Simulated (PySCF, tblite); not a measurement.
# C5H14N2: changes of charge, part 2 of 3

tblite 0.8.0 and PySCF 2.14.0. Atoms count from 0.

### Step 6. Single point (C5H14N2+ (doublet)): wB97X-D3(BJ)/ma-def2-SVP

Geometry: PBE0-D3(BJ)/def2-SVP, that of another charge or spin state.

The job: settings as JSON, then the geometry in Å.

```
{"job": {"kind": "sp", "xc": "wB97X", "basis": "ma-def2-SVP", "d3": "d3bj", "grid": 2}, "charge": 1, "multiplicity": 2}
C      2.036100     0.225122     1.821092
C      1.775768    -0.218123     0.391016
C      0.322727    -0.596814     0.111398
C      0.158732    -1.227489    -1.268656
N     -0.507817     0.573245     0.349374
N     -1.884161     0.354341     0.242670
C     -2.493728     0.852390    -0.966475
H      1.380314     1.065007     2.090706
H      1.829095    -0.592673     2.529830
H      3.082174     0.535644     1.964912
H      2.069632     0.583340    -0.313742
H      2.414810    -1.080020     0.136872
H      0.010728    -1.343984     0.863330
H      0.783507    -2.128901    -1.370316
H      0.453149    -0.521470    -2.063871
H     -0.886870    -1.524719    -1.434377
H     -0.201574     1.358833    -0.231618
H     -2.332953     0.779866     1.050286
H     -2.161644     0.273058    -1.841337
H     -2.273733     1.924057    -1.172582
H     -3.587011     0.745033    -0.892397
```

Standard output:

```text
final grid: 153232 points
cycle   1  E = -308.0250158895  dE = -2.232e-02  |g| = 3.005e-01  |ddm| = 1.014e+00
cycle   2  E = -308.0313925873  dE = -6.377e-03  |g| = 2.804e-01  |ddm| = 6.870e-01
cycle   3  E = -308.0657435343  dE = -3.435e-02  |g| = 2.529e-02  |ddm| = 3.350e-01
cycle   4  E = -308.0660841756  dE = -3.406e-04  |g| = 1.146e-02  |ddm| = 3.678e-02
cycle   5  E = -308.0662071228  dE = -1.229e-04  |g| = 4.227e-03  |ddm| = 2.762e-02
cycle   6  E = -308.0662401556  dE = -3.303e-05  |g| = 2.497e-03  |ddm| = 1.291e-02
cycle   7  E = -308.0662553878  dE = -1.523e-05  |g| = 1.396e-03  |ddm| = 1.071e-02
cycle   8  E = -308.0662605601  dE = -5.172e-06  |g| = 1.064e-03  |ddm| = 6.372e-03
cycle   9  E = -308.0662650034  dE = -4.443e-06  |g| = 7.405e-04  |ddm| = 7.165e-03
cycle  10  E = -308.0662682671  dE = -3.264e-06  |g| = 4.291e-04  |ddm| = 7.869e-03
cycle  11  E = -308.0662697292  dE = -1.462e-06  |g| = 1.527e-04  |ddm| = 7.281e-03
cycle  12  E = -308.0662699206  dE = -1.914e-07  |g| = 7.115e-05  |ddm| = 2.177e-03
cycle  13  E = -308.0662699480  dE = -2.736e-08  |g| = 3.704e-05  |ddm| = 9.195e-04
cycle  14  E = -308.0662699527  dE = -4.724e-09  |g| = 1.194e-05  |ddm| = 4.011e-04
converged SCF energy = -308.0662699527
```

It took 58 s on 1 thread of Arm Neoverse N1, shared host; peak memory 0.82 GiB.

### Step 7. Relaxing the molecule with GFN2-xTB

This step treats C₅H₁₄N₂+ (doublet), labelled `CC[C@H](C)[NH+]NC` (the label fixes atoms and charge, not where charge and spin sit).

The job: settings as JSON, then the geometry in Å.

```
{"job": {"kind": "relax", "xc": "GFN2-xTB", "basis": "xTB"}, "charge": 1, "multiplicity": 2}
C      2.052300     0.219000     1.815800
C      1.765000    -0.209500     0.368000
C      0.340200    -0.604400     0.114600
C      0.156200    -1.212900    -1.289300
N     -0.511000     0.569400     0.360700
N     -1.895200     0.352600     0.233900
C     -2.493300     0.858200    -0.977500
H      1.391800     1.074000     2.095700
H      1.838100    -0.599500     2.528600
H      3.072800     0.533000     1.970200
H      2.062700     0.579400    -0.320600
H      2.406400    -1.086700     0.136700
H     -0.000400    -1.341600     0.879900
H      0.790900    -2.130800    -1.379200
H      0.445700    -0.504500    -2.063400
H     -0.893200    -1.522800    -1.413400
H     -0.200400     1.365000    -0.228600
H     -2.336500     0.768400     1.046800
H     -2.163700     0.278900    -1.832900
H     -2.264400     1.926900    -1.163700
H     -3.594600     0.757600    -0.887300
```

Standard output:

```text
step      E/eV     max force
  0    -630.95195    1.815
  1    -631.09877    1.251
  2    -631.17373    0.704
  3    -631.22415    0.633
  4    -631.26125    0.571
  5    -631.29833    0.596
  6    -631.34012    0.689
  7    -631.38733    0.737
  8    -631.43661    0.678
  9    -631.47924    0.549
 10    -631.51800    0.512
 11    -631.55135    0.353
 12    -631.56635    1.303
 13    -631.59456    0.514
 14    -631.61065    0.304
 15    -631.63206    0.359
 16    -631.64222    0.290
 17    -631.66314    0.472
 18    -631.67445    0.495
 19    -631.68641    0.244
 20    -631.70344    0.474
 21    -631.71451    0.325
 22    -631.72853    0.240
 23    -631.73874    0.228
 24    -631.74989    0.252
 25    -631.75935    0.286
 26    -631.76705    0.175
 27    -631.77279    0.172
 28    -631.77711    0.168
 29    -631.78069    0.151
 30    -631.78348    0.137
 31    -631.78629    0.145
 32    -631.78976    0.169
 33    -631.79485    0.179
 34    -631.79973    0.164
 35    -631.80354    0.117
 36    -631.80642    0.106
 37    -631.80964    0.134
 38    -631.81371    0.170
 39    -631.81806    0.175
 40    -631.82224    0.193
 41    -631.82662    0.194
 42    -631.83145    0.190
 43    -631.83645    0.218
 44    -631.84162    0.168
 45    -631.84707    0.146
 46    -631.84998    0.142
 47    -631.85359    0.146
 48    -631.85611    0.115
 49    -631.85811    0.086
 50    -631.85981    0.091
 51    -631.86138    0.117
 52    -631.86257    0.106
 53    -631.86339    0.056
 54    -631.86384    0.044
 55    -631.86426    0.045
 56    -631.86471    0.050
 57    -631.86514    0.043
 58    -631.86552    0.041
 59    -631.86589    0.039
 60    -631.86633    0.053
 61    -631.86699    0.072
 62    -631.86790    0.077
 63    -631.86891    0.070
 64    -631.86984    0.072
 65    -631.87076    0.062
 66    -631.87189    0.076
 67    -631.87323    0.083
 68    -631.87442    0.067
 69    -631.87522    0.064
 70    -631.87581    0.050
 71    -631.87646    0.065
 72    -631.87717    0.078
 73    -631.87784    0.063
 74    -631.87845    0.065
 75    -631.87909    0.057
 76    -631.87981    0.054
 77    -631.88048    0.053
 78    -631.88093    0.056
 79    -631.88131    0.047
 80    -631.88168    0.042
 81    -631.88204    0.039
 82    -631.88232    0.028
 83    -631.88252    0.029
 84    -631.88266    0.029
 85    -631.88280    0.029
 86    -631.88297    0.029
 87    -631.88318    0.030
 88    -631.88341    0.031
 89    -631.88367    0.036
 90    -631.88396    0.042
 91    -631.88432    0.043
 92    -631.88475    0.042
 93    -631.88517    0.044
 94    -631.88552    0.048
 95    -631.88586    0.052
 96    -631.88627    0.042
 97    -631.88679    0.042
 98    -631.88740    0.082
 99    -631.88793    0.055
100    -631.88829    0.088
101    -631.88859    0.044
102    -631.88884    0.044
103    -631.88939    0.053
104    -631.89001    0.053
105    -631.89110    0.084
106    -631.89213    0.074
107    -631.89178    0.357
108    -631.89397    0.080
109    -631.89508    0.077
110    -631.89818    0.172
111    -631.89919    0.325
112    -631.90080    0.065
113    -631.90135    0.113
114    -631.90243    0.121
115    -631.90347    0.106
116    -631.90442    0.074
117    -631.90540    0.055
118    -631.90627    0.087
119    -631.90764    0.142
120    -631.90898    0.229
121    -631.90116    0.493
122    -631.91084    0.115
123    -631.91148    0.105
124    -631.91244    0.078
125    -631.91342    0.115
126    -631.91421    0.071
127    -631.91567    0.109
128    -631.91632    0.096
129    -631.91708    0.070
130    -631.91793    0.054
131    -631.91891    0.050
132    -631.91980    0.062
133    -631.92045    0.060
134    -631.92084    0.054
135    -631.92121    0.051
136    -631.92173    0.047
137    -631.92226    0.059
138    -631.92288    0.051
139    -631.92358    0.047
140    -631.92414    0.046
141    -631.92503    0.049
142    -631.92593    0.063
143    -631.92699    0.071
144    -631.92818    0.072
145    -631.92948    0.069
146    -631.93074    0.085
147    -631.93192    0.124
148    -631.93309    0.098
149    -631.93406    0.060
150    -631.93468    0.055
151    -631.93533    0.051
152    -631.93604    0.050
153    -631.93671    0.051
154    -631.93707    0.087
155    -631.93774    0.062
156    -631.93838    0.066
157    -631.93969    0.059
158    -631.94040    0.059
159    -631.94096    0.060
160    -631.94150    0.060
161    -631.94232    0.062
162    -631.94339    0.098
163    -631.94445    0.078
164    -631.94508    0.147
165    -631.94605    0.078
166    -631.94667    0.047
167    -631.94722    0.039
168    -631.94781    0.037
169    -631.94818    0.044
170    -631.94851    0.034
171    -631.94877    0.034
172    -631.94902    0.029
173    -631.94925    0.037
174    -631.94946    0.035
175    -631.94968    0.029
176    -631.94986    0.026
177    -631.94998    0.021
178    -631.95006    0.019
179    -631.95013    0.021
180    -631.95020    0.019
181    -631.95027    0.021
182    -631.95034    0.018
183    -631.95040    0.022
184    -631.95047    0.023
185    -631.95053    0.021
186    -631.95061    0.018
187    -631.95070    0.016
188    -631.95080    0.017
189    -631.95090    0.016
190    -631.95096    0.018
191    -631.95101    0.016
192    -631.95106    0.013
193    -631.95110    0.012
194    -631.95115    0.018
195    -631.95121    0.018
196    -631.95127    0.019
197    -631.95135    0.026
198    -631.95147    0.036
199    -631.95163    0.044
200    -631.95183    0.045
201    -631.95199    0.035
202    -631.95203    0.068
203    -631.95217    0.022
204    -631.95224    0.015
205    -631.95235    0.018
206    -631.95242    0.022
207    -631.95248    0.022
208    -631.95253    0.021
209    -631.95259    0.016
210    -631.95266    0.013
211    -631.95273    0.015
212    -631.95278    0.012
213    -631.95282    0.012
214    -631.95284    0.010
```

Step by step: (not every step is listed)

```
step  energy from step 0 (eV)  largest force (eV/Å)
   0                   0.0000                1.8146
   1                  -0.1468                1.2512
   2                  -0.2218                0.7037
   3                  -0.2722                0.6334
   4                  -0.3093                0.5710
   5                  -0.3464                0.5963
   6                  -0.3882                0.6889
   7                  -0.4354                0.7374
   8                  -0.4847                0.6776
  28                  -0.8252                0.1676
  48                  -0.9042                0.1153
  68                  -0.9225                0.0666
  88                  -0.9315                0.0306
 108                  -0.9420                0.0797
 128                  -0.9644                0.0959
 148                  -0.9811                0.0985
 168                  -0.9959                0.0367
 188                  -0.9988                0.0175
 208                  -1.0006                0.0210
 209                  -1.0006                0.0157
 210                  -1.0007                0.0135
 211                  -1.0008                0.0151
 212                  -1.0008                0.0124
 213                  -1.0009                0.0117
 214                  -1.0009                0.0101
```

Distances of close pairs at the start and the end, largest changes first:

```
  bond  before (Å)  after (Å)  change (Å)
 N4–N5       1.407      1.339      -0.068
 C1–C2       1.500      1.548      +0.048
 C2–N4       1.471      1.434      -0.036
C3–H13       1.120      1.085      -0.034
 C0–H7       1.116      1.089      -0.027
C1–H11       1.111      1.090      -0.021
N4–H16       1.038      1.017      -0.021
C6–H20       1.110      1.089      -0.021
```

The final coordinates are the input of the step that follows.

### Step 8. Harmonic vibrations with GFN2-xTB

The job: settings as JSON, then the geometry in Å.

```
{"job": {"kind": "ir", "xc": "GFN2-xTB", "basis": "xTB"}, "charge": 1, "multiplicity": 2}
C      1.223327     0.494765     1.707015
C      1.575271    -0.210007     0.409208
C      0.369772    -0.935776    -0.237012
C      0.804632    -1.750162    -1.449964
N     -0.614362     0.017454    -0.660955
N     -1.464808     0.580090     0.206596
C     -2.375658     1.595705    -0.215223
H      0.501433     1.296859     1.557397
H      0.827867    -0.205947     2.438704
H      2.121485     0.943818     2.124230
H      1.994533     0.499759    -0.305610
H      2.329021    -0.973291     0.603070
H     -0.093031    -1.588320     0.511276
H      1.505133    -2.520785    -1.144148
H      1.296140    -1.119071    -2.185901
H     -0.050406    -2.233968    -1.914157
H     -0.376485     0.594914    -1.463395
H     -1.751267    -0.025375     0.970321
H     -3.245337     1.179720    -0.737554
H     -1.874076     2.297752    -0.881336
H     -2.733778     2.131493     0.662611
```

Standard output:

```text
mode    cm-1     km/mol
  1      75.0      2.33
  2     100.4      0.65
  3     104.6      0.26
  4     149.0      2.77
  5     183.6      1.19
  6     204.1      0.34
  7     236.2      1.48
  8     259.8      0.36
  9     341.9      1.82
 10     379.4     10.86
 11     459.6      4.01
 12     496.0      2.28
 13     537.5      7.38
 14     590.2    178.92
 15     809.5     13.28
 16     860.5      2.28
 17     927.5      2.90
 18     985.9     17.38
 19    1017.0     35.65
 20    1034.2     33.24
 21    1060.5     20.38
 22    1079.2      0.89
 23    1092.1     14.66
 24    1118.1      6.97
 25    1122.8      3.86
 26    1174.9      6.30
 27    1218.4      6.51
 28    1243.4      1.95
 29    1246.9      0.35
 30    1293.4      7.18
 31    1304.4      4.16
 32    1320.5     28.39
 33    1399.3     31.52
 34    1409.3     25.41
 35    1415.3     24.46
 36    1420.3      0.85
 37    1426.5     17.59
 38    1443.8     28.16
 39    1457.8      6.53
 40    1475.6     10.06
 41    1478.5     18.22
 42    1480.7      4.59
 43    1489.5     13.30
 44    2931.3      0.64
 45    2939.9     11.29
 46    2997.0     12.68
 47    3004.5      9.32
 48    3017.5     19.59
 49    3026.1      2.94
 50    3037.9      3.80
 51    3044.1     22.02
 52    3049.4      5.16
 53    3053.8     13.74
 54    3058.4      6.10
 55    3076.2      0.43
 56    3330.7     11.29
 57    3348.6     52.72
ZPE 495.485  H(298)-E 524.144  G(298)-E 404.755 kJ/mol  S 400.43 J/(mol K)
```

Hardware: 1 thread of Arm Neoverse N1, shared host.

Which atoms move in the most intense modes:

```
cm⁻¹  km/mol                                  atoms
 590   178.9                     H16 42 %, H17 40 %
1017    35.6           H20 11 %, H13 10 %, H11 10 %
1034    33.2                      H11 18 %, C6 11 %
1320    28.4  H12 25 %, H11 15 %, C2 14 %, H10 10 %
1399    31.5  H18 32 %, H20 29 %, H19 17 %, C6 14 %
1409    25.4  H13 20 %, H15 17 %, H14 17 %, C3 12 %
1444    28.2  H20 19 %, H18 18 %, N5 17 %, H19 12 %
3349    52.7                     H17 75 %, H16 18 %
```

### Step 9. Geometry optimisation at PBE0-D3(BJ)/def2-SVP

This step treats C₅H₁₄N₂+ (doublet), labelled `CC[C@H](C)[NH+]NC` (the label fixes atoms and charge, not where charge and spin sit).

The job, as its differences from that of step 8:

```diff
@@ -1,2 +1,2 @@
-{"job": {"kind": "ir", "xc": "GFN2-xTB", "basis": "xTB"}, "charge": 1, "multiplicity": 2}
+{"job": {"xc": "PBE0", "basis": "def2-SVP", "d3": "d3bj", "grid": 1, "kind": "geom"}, "charge": 1, "multiplicity": 2}
 C      1.223327     0.494765     1.707015
```

Standard output:

```text
step   0  E = -307.60262785  max force = 0.023380
step   1  E = -307.60604556  max force = 0.005235
step   2  E = -307.60603187  max force = 0.003193
step   3  E = -307.60622230  max force = 0.001665
step   4  E = -307.60626055  max force = 0.001106
step   5  E = -307.60626594  max force = 0.004236
step   6  E = -307.60633287  max force = 0.000645
step   7  E = -307.60636202  max force = 0.000476
step   8  E = -307.60639432  max force = 0.000641
step   9  E = -307.60640746  max force = 0.000398
optimisation converged
```

It took 5.1 min on 1 thread of Arm Neoverse N1, shared host; peak memory 0.75 GiB.

Along the way:

```
step  energy from step 0 (eV)  largest force component (eV/Å)
   0                   0.0000                          1.2022
   1                  -0.0930                          0.2692
   2                  -0.0926                          0.1642
   3                  -0.0978                          0.0856
   4                  -0.0989                          0.0569
   5                  -0.0990                          0.2178
   6                  -0.1008                          0.0332
   7                  -0.1016                          0.0245
   8                  -0.1025                          0.0330
   9                  -0.1028                          0.0205
```

Close pairs (by a distance rule), those that changed most:

```
  bond  before (Å)  after (Å)  change (Å)
 C2–N4       1.434      1.463      +0.029
 N4–N5       1.339      1.312      -0.027
 C1–C2       1.548      1.533      -0.015
 N5–C6       1.428      1.443      +0.015
C3–H14       1.087      1.102      +0.015
 C0–H8       1.088      1.102      +0.015
C3–H13       1.085      1.098      +0.013
C1–H10       1.091      1.104      +0.012
```

The final coordinates are the input of the step that follows.

```
                         at the end point                value
  point group (found at 0.08 Å tolerance)                   C1
rotational constants (GHz, main isotopes)  3.221, 1.762, 1.228
                                     ⟨S²⟩                0.754
```

(Continued in part 3 of 3.)
